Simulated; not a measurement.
# Sb: which structure wins, scalar-relativistic, part 2 of 3

Which of fcc, bcc, hcp, sc, diamond is lowest for Sb, scalar-relativistic? Methods of the runs shown: PAW.

Earlier steps stand in the parts before.

### 4 Hcp relaxed, PAW

The input, input.yaml:

```yaml
crystal:
  lattice:
    - [3.4175440961, 0.0, 0.0]
    - [-1.7087720481, 2.9596800058, 0.0]
    - [0.0, 0.0, 5.5364214357]
  atoms:
    - { symbol: Sb, position: [0.3333333333, 0.6666666667, 0.25] }
    - { symbol: Sb, position: [0.6666666667, 0.3333333333, 0.75] }
kpoints:
  mp_grid: { grid: [14, 14, 8] }
scf:
  occupations: { method: fermi_dirac, width: 0.05 }
hamiltonian:
  xc: pbe
  pseudopotentials: { kind: paw }
output:
  forces: true
  stress: true
relax:
  f_tol: 0.005
  max_steps: 40
  cell: {}
```

The run is started by

```sh
dft run input.yaml --threads 1 --pin off --max-ram 3072MiB --backend cpu --events-out ev --progress --plain --runs-dir out
```

Output:

```text
Engine: dft
Pseudopotentials: kind: paw
Pseudopotential: Sb, paw, valence charge 15, recommended cutoff 420 eV (normal)
Functional definition: PBE
  parameter kappa = 0.804
  parameter beta = 0.06672455060314922
  exchange = pbe_x(kappa = kappa, mu = beta*pi^2/3)
  correlation = pbe_c(beta = beta)
Crystal: 2 atoms, lattice volume = 56.000 Å³
Basis set: ecut = 420 eV, 1099 PW (Γ), exchange–correlation on 48×48×80 points (8 copies of the dense FFT grid, shifted against one another)
Bands: 19, of which v1, the nominal top of the filled ones, is band 15 counted from 1 (14 counted from 0)
Symmetry: 24 space group operations
Space group: P63/mmc (ITA 194), of the structure as read, at distance tolerance 3.8e-5 Å
k-points: 120 of 1568
Non-local potential: Sb, projectors of the file, l = 0: 2, l = 1: 2, l = 2: 2, l = 3: 2
PAW form: soft (Blöchl's): semilocal exchange-correlation on the pseudo side does not see the compensation charge
PAW one-centre angular grid: Sb, 590 points (default); XC on 64 Gauss nodes
Initial density: superposition of atomic densities (neutral atoms: chi_scale 0, normalization atom), corrected by the library's trained network
Initial wavefunctions: pseudopotential atomic-orbital guess
Functional: x = pbe(κ = 0.804, μ = 0.2195149727645171), c = pbe(β = 0.06672455060314922)
SCF iter   1: F=—  HF=-12968.414367 eV  |F-HF|=—  |Δ(HF+E_count)|=         —  Δρ=1.30e-3  dr2=6.45e-4  ethr=1.77e-3  ⟨swp⟩=5.9  Hψ=11145  notcnv=0
preconditioner: auto → Kerker (q_TF=auto, 2.459 Å⁻¹)  [metal: Δε(μ)=0.020 eV  Ē_g=8.320 eV  σ=0.050 eV  W_gap=0.10  n_scr=22 (ndim 8)  ℏωp=15.7 eV  f_vac=0.000  D(μ)=1.68/eV (n_scr^D=10)]
SCF iter   2: F=—  HF=-12968.413093 eV  |F-HF|=—  |Δ(HF+E_count)|=   1.27e-3  Δρ=8.41e-4  dr2=2.67e-4  ethr=2.15e-6  ⟨swp⟩=2.2  Hψ=5050  notcnv=0
SCF iter   3: F=—  HF=-12968.413209 eV  |F-HF|=—  |Δ(HF+E_count)|=   1.16e-4  Δρ=4.80e-4  dr2=9.73e-5  ethr=8.91e-7  ⟨swp⟩=2.0  Hψ=2844  notcnv=0
SCF iter   4: F=—  HF=-12968.413269 eV  |F-HF|=—  |Δ(HF+E_count)|=   5.97e-5  Δρ=1.52e-4  dr2=1.05e-5  ethr=3.24e-7  ⟨swp⟩=2.0  Hψ=2865  notcnv=0
SCF iter   5: F=—  HF=-12968.413273 eV  |F-HF|=—  |Δ(HF+E_count)|=   4.53e-6  Δρ=5.89e-5  dr2=1.28e-6  ethr=3.51e-8  ⟨swp⟩=2.0  Hψ=2741  notcnv=0
SCF iter   6: F=—  HF=-12968.413273 eV  |F-HF|=—  |Δ(HF+E_count)|=   5.50e-7  Δρ=1.79e-5  dr2=1.22e-7  ethr=4.27e-9  ⟨swp⟩=2.1  Hψ=3870  notcnv=0
SCF iter   7: F=-12968.413273 eV  HF=-12968.413273 eV  |F-HF|=5.82e-10  |Δ(HF+E_count)|=   7.26e-8  Δρ=1.49e-6  dr2=9.05e-10  ethr=3.33e-10  ⟨swp⟩=4.7  Hψ=8073  notcnv=0
SCF 1 converged in 7 iterations: F = -12968.413273 eV  dr2 = 9.05e-10
relax step   1: F+E_penalty+E_count = -12968.41327277 eV  Δ(F+E_penalty+E_count) = +0.000e0 eV  max|allowed force component| = 3.932e-17 eV/Å  Δτ_max = 0.0000 Å  P = -1.105 GPa  Ω = 56.000 Å³  (7 SCF iters, dr2 threshold 1.00e-7 eV, accepted)
Crystal: 2 atoms, lattice volume = 54.519 Å³
Initial density: handed on by an earlier stage of this run
Initial wavefunctions: those handed on with the density
iter 1 solved again at ethr=1.19e-7 eV; its pass at ethr=3.10e-3 eV (dr2=3.56e-5 eV) is discarded
SCF iter   1: F=—  HF=-12968.417846 eV  |F-HF|=—  |Δ(HF+E_count)|=         —  Δρ=2.62e-4  dr2=3.06e-5  ethr=1.19e-7  ⟨swp⟩=3.0  Hψ=16377  notcnv=0
preconditioner: auto → Kerker (q_TF=auto, 2.470 Å⁻¹)  [metal: Δε(μ)=0.009 eV  Ē_g=8.449 eV  σ=0.050 eV  W_gap=0.05  n_scr=22 (ndim 8)  ℏωp=15.9 eV  f_vac=0.000  D(μ)=1.79/eV (n_scr^D=22)]
SCF iter   2: F=—  HF=-12968.417855 eV  |F-HF|=—  |Δ(HF+E_count)|=   9.47e-6  Δρ=1.75e-4  dr2=1.52e-5  ethr=1.02e-7  ⟨swp⟩=1.1  Hψ=2291  notcnv=0
SCF iter   3: F=—  HF=-12968.417862 eV  |F-HF|=—  |Δ(HF+E_count)|=   6.39e-6  Δρ=2.96e-5  dr2=5.72e-7  ethr=5.08e-8  ⟨swp⟩=1.9  Hψ=2493  notcnv=0
SCF iter   4: F=-12968.417862 eV  HF=-12968.417862 eV  |F-HF|=8.39e-10  |Δ(HF+E_count)|=   2.82e-7  Δρ=5.18e-6  dr2=1.21e-8  ethr=6.67e-10  ⟨swp⟩=4.9  Hψ=7205  notcnv=0
SCF 2 converged in 4 iterations: F = -12968.417862 eV  dr2 = 1.21e-8
relax step   2: F+E_penalty+E_count = -12968.41786209 eV  Δ(F+E_penalty+E_count) = -4.589e-3 eV  max|allowed force component| = 3.007e-17 eV/Å  Δτ_max = 0.0000 Å  P = +0.405 GPa  Ω = 54.519 Å³  energy of the carried Pulay correction = +3.356e-4 eV  (4 SCF iters, dr2 threshold 2.00e-7 eV, accepted)
Crystal: 2 atoms, lattice volume = 54.864 Å³
iter 1 solved again at ethr=6.02e-8 eV; its pass at ethr=3.10e-3 eV (dr2=1.81e-5 eV) is discarded
SCF iter   1: F=—  HF=-12968.418416 eV  |F-HF|=—  |Δ(HF+E_count)|=         —  Δρ=7.59e-5  dr2=3.39e-6  ethr=6.02e-8  ⟨swp⟩=3.0  Hψ=14861  notcnv=0
preconditioner: auto → Kerker (q_TF=auto, 2.467 Å⁻¹)  [metal: Δε(μ)=0.012 eV  Ē_g=8.415 eV  σ=0.050 eV  W_gap=0.06  n_scr=22 (ndim 8)  ℏωp=15.9 eV  f_vac=0.000  D(μ)=1.78/eV (n_scr^D=10)]
SCF iter   2: F=—  HF=-12968.418415 eV  |F-HF|=—  |Δ(HF+E_count)|=   1.41e-6  Δρ=4.94e-5  dr2=1.57e-6  ethr=1.13e-8  ⟨swp⟩=1.1  Hψ=2292  notcnv=0
SCF iter   3: F=-12968.418415 eV  HF=-12968.418415 eV  |F-HF|=7.70e-9  |Δ(HF+E_count)|=   1.36e-8  Δρ=7.20e-6  dr2=3.41e-8  ethr=6.67e-10  ⟨swp⟩=3.1  Hψ=9135  notcnv=0
SCF 3 converged in 3 iterations: F = -12968.418415 eV  dr2 = 3.41e-8
relax step   3: F+E_penalty+E_count = -12968.41841478 eV  Δ(F+E_penalty+E_count) = -5.527e-4 eV  max|allowed force component| = 4.510e-17 eV/Å  Δτ_max = 0.0000 Å  P = +0.036 GPa  Ω = 54.864 Å³  energy of the carried Pulay correction = +2.565e-4 eV  (3 SCF iters, dr2 threshold 2.00e-7 eV, accepted)
Crystal: 2 atoms, lattice volume = 54.924 Å³
iter 1 solved again at ethr=7.58e-9 eV; its pass at ethr=3.10e-3 eV (dr2=2.27e-6 eV) is discarded
SCF iter   1: F=—  HF=-12968.418551 eV  |F-HF|=—  |Δ(HF+E_count)|=         —  Δρ=7.91e-5  dr2=4.89e-6  ethr=7.58e-9  ⟨swp⟩=3.0  Hψ=14889  notcnv=0
preconditioner: auto → Kerker (q_TF=auto, 2.467 Å⁻¹)  [metal: Δε(μ)=0.022 eV  Ē_g=8.409 eV  σ=0.050 eV  W_gap=0.11  n_scr=22 (ndim 8)  ℏωp=15.8 eV  f_vac=0.000  D(μ)=1.78/eV (n_scr^D=10)]
SCF iter   2: F=—  HF=-12968.418549 eV  |F-HF|=—  |Δ(HF+E_count)|=   2.43e-6  Δρ=5.38e-5  dr2=2.34e-6  ethr=7.58e-9  ⟨swp⟩=1.1  Hψ=2287  notcnv=0
SCF iter   3: F=-12968.418548 eV  HF=-12968.418548 eV  |F-HF|=6.72e-9  |Δ(HF+E_count)|=   4.74e-7  Δρ=6.23e-6  dr2=1.28e-8  ethr=3.48e-10  ⟨swp⟩=3.6  Hψ=9286  notcnv=0
SCF 4 converged in 3 iterations: F = -12968.418548 eV  dr2 = 1.28e-8
relax step   4: F+E_penalty+E_count = -12968.41854845 eV  Δ(F+E_penalty+E_count) = -1.337e-4 eV  max|allowed force component| = 5.435e-17 eV/Å  Δτ_max = 0.0000 Å  P = -0.026 GPa  Ω = 54.924 Å³  energy of the carried Pulay correction = +2.426e-4 eV  (3 SCF iters, dr2 threshold 1.04e-7 eV, accepted)
Crystal: 2 atoms, lattice volume = 54.903 Å³
iter 1 solved again at ethr=2.87e-9 eV; its pass at ethr=3.10e-3 eV (dr2=8.61e-7 eV) is discarded
SCF iter   1: F=—  HF=-12968.418594 eV  |F-HF|=—  |Δ(HF+E_count)|=         —  Δρ=5.46e-5  dr2=2.28e-6  ethr=2.87e-9  ⟨swp⟩=3.0  Hψ=14880  notcnv=0
eigensolver tolerance schedule calibrated: the retry pair's looser diagonalisation under-reported the residual by θ = 0.62 (0.10/decade); ethr = c·dr2/N_el runs at the constant in force after the calibration composes with the one it found (an armed cap, an earlier calibration), c = 9.4e-2
preconditioner: auto → Kerker (q_TF=auto, 2.467 Å⁻¹)  [metal: Δε(μ)=0.011 eV  Ē_g=8.412 eV  σ=0.050 eV  W_gap=0.06  n_scr=22 (ndim 8)  ℏωp=15.8 eV  f_vac=0.000  D(μ)=1.78/eV (n_scr^D=10)]
SCF iter   2: F=—  HF=-12968.418592 eV  |F-HF|=—  |Δ(HF+E_count)|=   2.18e-6  Δρ=3.75e-5  dr2=1.10e-6  ethr=2.87e-9  ⟨swp⟩=1.1  Hψ=2291  notcnv=0
SCF iter   3: F=-12968.418592 eV  HF=-12968.418592 eV  |F-HF|=3.38e-9  |Δ(HF+E_count)|=   1.78e-7  Δρ=4.00e-6  dr2=4.94e-9  ethr=3.23e-11  ⟨swp⟩=4.0  Hψ=9631  notcnv=0
SCF 5 converged in 3 iterations: F = -12968.418592 eV  dr2 = 4.94e-9
relax step   5: F+E_penalty+E_count = -12968.41859159 eV  Δ(F+E_penalty+E_count) = -4.314e-5 eV  max|allowed force component| = 4.048e-17 eV/Å  Δτ_max = 0.0000 Å  P = -0.001 GPa  Ω = 54.903 Å³  energy of the carried Pulay correction = +2.474e-4 eV  (3 SCF iters, dr2 threshold 1.03e-8 eV, accepted)
Initial wavefunctions: pseudopotential atomic-orbital guess (no wavefunctions were taken with the density)
iter 1 solved again at ethr=2.95e-7 eV; its pass at ethr=3.10e-3 eV (dr2=8.84e-5 eV) is discarded
SCF iter   1: F=—  HF=-12968.418337 eV  |F-HF|=—  |Δ(HF+E_count)|=         —  Δρ=2.30e-5  dr2=4.03e-8  ethr=2.95e-7  ⟨swp⟩=3.0  Hψ=16742  notcnv=0
eigensolver tolerance schedule: the retry pair's looser diagonalisation over-reported the residual by 2191.53 of it (diagonalisation noise at 0.26 of the residual, at the tolerance the schedule requests for it); recorded, not acted on — ethr = c·dr2/N_el stays at c = 1.0e-1
preconditioner: auto → Kerker (q_TF=auto, 2.467 Å⁻¹)  [metal: Δε(μ)=0.011 eV  Ē_g=8.412 eV  σ=0.050 eV  W_gap=0.05  n_scr=22 (ndim 8)  ℏωp=15.8 eV  f_vac=0.000  D(μ)=1.78/eV (n_scr^D=10)]
SCF iter   2: F=—  HF=-12968.418335 eV  |F-HF|=—  |Δ(HF+E_count)|=   1.93e-6  Δρ=1.25e-5  dr2=1.32e-8  ethr=1.34e-10  ⟨swp⟩=2.7  Hψ=4308  notcnv=0
SCF iter   3: F=—  HF=-12968.418335 eV  |F-HF|=—  |Δ(HF+E_count)|=   3.62e-8  Δρ=1.28e-6  dr2=5.15e-10  ethr=4.39e-11  ⟨swp⟩=2.0  Hψ=4066  notcnv=0
SCF iter   4: F=—  HF=-12968.418335 eV  |F-HF|=—  |Δ(HF+E_count)|=  2.44e-10  Δρ=6.90e-7  dr2=1.75e-10  ethr=1.72e-12  ⟨swp⟩=2.0  Hψ=3693  notcnv=0
SCF iter   5: F=—  HF=-12968.418335 eV  |F-HF|=—  |Δ(HF+E_count)|=  2.73e-11  Δρ=3.16e-7  dr2=3.54e-11  ethr=1.00e-12  ⟨swp⟩=2.0  Hψ=4066  notcnv=0
SCF iter   6: F=-12968.418335 eV  HF=-12968.418335 eV  |F-HF|=0.00e0  |Δ(HF+E_count)|=  3.09e-11  Δρ=8.68e-8  dr2=2.69e-12  ethr=1.00e-12  ⟨swp⟩=5.9  Hψ=9099  notcnv=0
SCF 6 converged in 6 iterations: F = -12968.418335 eV  dr2 = 2.69e-12
relax step   6: F+E_penalty+E_count = -12968.41833517 eV  Δ(F+E_penalty+E_count) = +2.564e-4 eV  max|allowed force component| = 3.932e-17 eV/Å  Δτ_max = 0.0000 Å  P = +0.001 GPa  Ω = 54.903 Å³  stress off target by 6.11e-3 GPa  SCF on the basis re-selected at this cell (its energy is not comparable with the rows above)  (6 SCF iters)
basis re-selected at this cell: Δ(F+E_penalty+E_count) = +2.564e-4 eV, ΔP = +0.003 GPa vs the last step (what re-selecting the basis moved, of the pressure what is left beyond the Pulay correction that the steps carried, after the strain that the cell walked since its last selection, with what the two solves' SCF thresholds leave and, on support functions, any second-order correction that the steps lacked; it is no measure of the basis error at this ecutwfc). This SCF's stress stands 6.11e-3 GPa from its target on what of the cell is left free (relax.cell.stress_tol is 5.00e-2 GPa) and its largest allowed force component is 3.93e-17 eV/Å (relax.f_tol is 5.00e-3 eV/Å): within both
SCF converged after 6 iterations
Free energy (F): -12968.418335 eV
Harris-Foulkes:  -12968.418335 eV  (|F-HF|=0.00e0)
Internal energy: -12968.404310 eV  (E = F + TS)
E sigma→0 (E₀):  -12968.411323 eV
Entropy (-TS):   -0.014025 eV (-7.013 meV/atom)
Fermi energy:    11.407304 eV
--- Per-component energies (eV) ---
  E_band       = -297.185390
  E_kinetic    = 412.549146
  E_local      = -2897.535989  (includes V_loc(G=0)·N_el)
  E_nonlocal   = 722.640746
  E_hartree    = 1321.291455
  E_xc         = -276.847603
  E_vxc        = -192.376595  (∫ρ·V_xc dr)
  E_paw        = -9148.566291  (= ΣΔE_a)
  E_vpaw       = -985.045492  (= ΣTr[D̂ρ^β])
  E_aug_tail   = -0.000003  (compensation charges beyond the density's cutoff)
  E_ewald      = -3101.935772
  E_smearing   = -0.014025  (= −TS)
  E_closure    = 0.000000  (closes the sum)
  Σ components = -12968.418335   (vs F -12968.418335, Δ=0.00e0)
--- Forces (eV/Å), atoms counted from 1 ---
  atom   1  Sb    -0.00000000    -0.00000000     0.00000000
  atom   2  Sb     0.00000000     0.00000000    -0.00000000
  max |Σ_I F_I| component: 6.94e-18 eV/Å
--- Stress (GPa, compression-positive) ---
       -0.000812      -0.000000       0.000000
        0.000000      -0.000812       0.000000
        0.000000       0.000000       0.006110
  P = ⅓ Tr σ = 0.0015 GPa (0.015 kbar)
--- Relaxed structure (5 steps of the walk, 5 accepted, 1 SCFs on fresh bases) ---
  F+E_penalty+E_count = -12968.41833517 eV   max|allowed force component| = 3.932e-17 eV/Å   (the final SCF, on the basis selected at the relaxed cell)
  cell:  # Å, volume = 54.9029 Å³
    - [3.3771613043048196, 2.8526460785082673e-11, -4.178744844377905e-30]
    - [-1.6885806521771143, 2.9247074821915, -4.2833056584697627e-19]
    - [-1.5793120587725065e-33, -8.012415266835071e-19, 5.558539905938406]
  atoms:
    - { symbol: Sb, position: [0.33333333333333326, 0.6666666666666666, 0.25000000000000006] }
    - { symbol: Sb, position: [0.6666666666666666, 0.3333333333333333, 0.7500000000000001] }
```

It took 22 s on 1 thread of Arm Neoverse V2, shared host; peak memory 0.39 GiB.

Step by step:

```
step  energy from step 1 (eV/cell)  largest force component (eV/Å)  pressure (GPa)  volume (Å³)
   1                        0.0000                          0.0000           -1.10        56.00
   2                       -0.0046                          0.0000            0.41        54.52
   3                       -0.0051                          0.0000            0.04        54.86
   4                       -0.0053                          0.0000           -0.03        54.92
   5                       -0.0053                          0.0000            0.00        54.90
   6                       -0.0051                          0.0000            0.00        54.90
```

Step 1 is the start. Step 6 repeats the geometry before on a plane-wave basis chosen anew for that cell, so the energy can jump there without any move; the table keeps such jumps.

| input's cell | before | after | change |
| --- | --- | --- | --- |
| a (Å) | 3.418 | 3.377 | -1.2 % |
| b (Å) | 3.418 | 3.377 | -1.2 % |
| c (Å) | 5.536 | 5.559 | +0.4 % |
| volume (Å³/atom) | 28.00 | 27.45 | -2.0 % |

### 5 Sc relaxed, PAW

The input, input.yaml:

```yaml
crystal:
  lattice:
    - [3.1154964611, 0.0, 0.0]
    - [0.0, 3.1154964611, 0.0]
    - [0.0, 0.0, 3.1154964611]
  atoms:
    - { symbol: Sb, position: [0.0, 0.0, 0.0] }
kpoints:
  mp_grid: { grid: [13, 13, 13] }
scf:
  occupations: { method: fermi_dirac, width: 0.05 }
hamiltonian:
  xc: pbe
  pseudopotentials: { kind: paw }
output:
  forces: true
  stress: true
relax:
  f_tol: 0.005
  max_steps: 40
  cell: {}
```

The run is started by

```sh
dft run input.yaml --threads 1 --pin off --max-ram 3072MiB --backend cpu --events-out ev --progress --plain --runs-dir out
```

Output, shortened:

```text
[...]
[... 3 set-up lines as earlier in the session ...]
[...]
Crystal: 1 atoms, lattice volume = 30.240 Å³
Basis set: ecut = 420 eV, 619 PW (Γ), exchange–correlation on 48×48×48 points (8 copies of the dense FFT grid, shifted against one another)
Bands: 12, of which v1, the nominal top of the filled ones, is band 8 counted from 1 (7 counted from 0)
[...]
  P = ⅓ Tr σ = -0.0025 GPa (-0.025 kbar)
--- Relaxed structure (3 steps of the walk, 3 accepted, 1 SCFs on fresh bases) ---
  F+E_penalty+E_count = -6484.45465129 eV   max|allowed force component| = 0.000e0 eV/Å   (the final SCF, on the basis selected at the relaxed cell)
  cell:  # Å, volume = 30.0010 Å³
    - [3.107266468323012, 1.0111132208032988e-33, -5.456801509097168e-34]
    - [1.0111132208032988e-33, 3.107266468323012, 0.0]
    - [-5.456801509097168e-34, 0.0, 3.107266468323012]
  atoms:
    - { symbol: Sb, position: [0.0, 0.0, 0.0] }
```

Wall time 4.7 s (1 thread of Arm Neoverse V2, shared host); peak memory 0.3 GiB.

Relaxation path:

| step | energy from step 1 (eV/cell) | largest force component (eV/Å) | pressure (GPa) | volume (Å³) |
| --- | --- | --- | --- | --- |
| 1 | 0.0000 | 0.0000 | -0.44 | 30.24 |
| 2 | -0.0003 | 0.0000 | 0.20 | 29.89 |
| 3 | -0.0004 | 0.0000 | 0.00 | 30.00 |
| 4 | -0.0003 | 0.0000 | 0.00 | 30.00 |

Step 1 is the start. Step 4 repeats the geometry before on a plane-wave basis chosen anew for that cell, so the energy can jump there without any move; the table keeps such jumps.

| input's cell | before | after | change |
| --- | --- | --- | --- |
| a (Å) | 3.115 | 3.107 | -0.3 % |
| b (Å) | 3.115 | 3.107 | -0.3 % |
| c (Å) | 3.115 | 3.107 | -0.3 % |
| volume (Å³/atom) | 30.24 | 30.00 | -0.8 % |

[end of part 2 of 3]
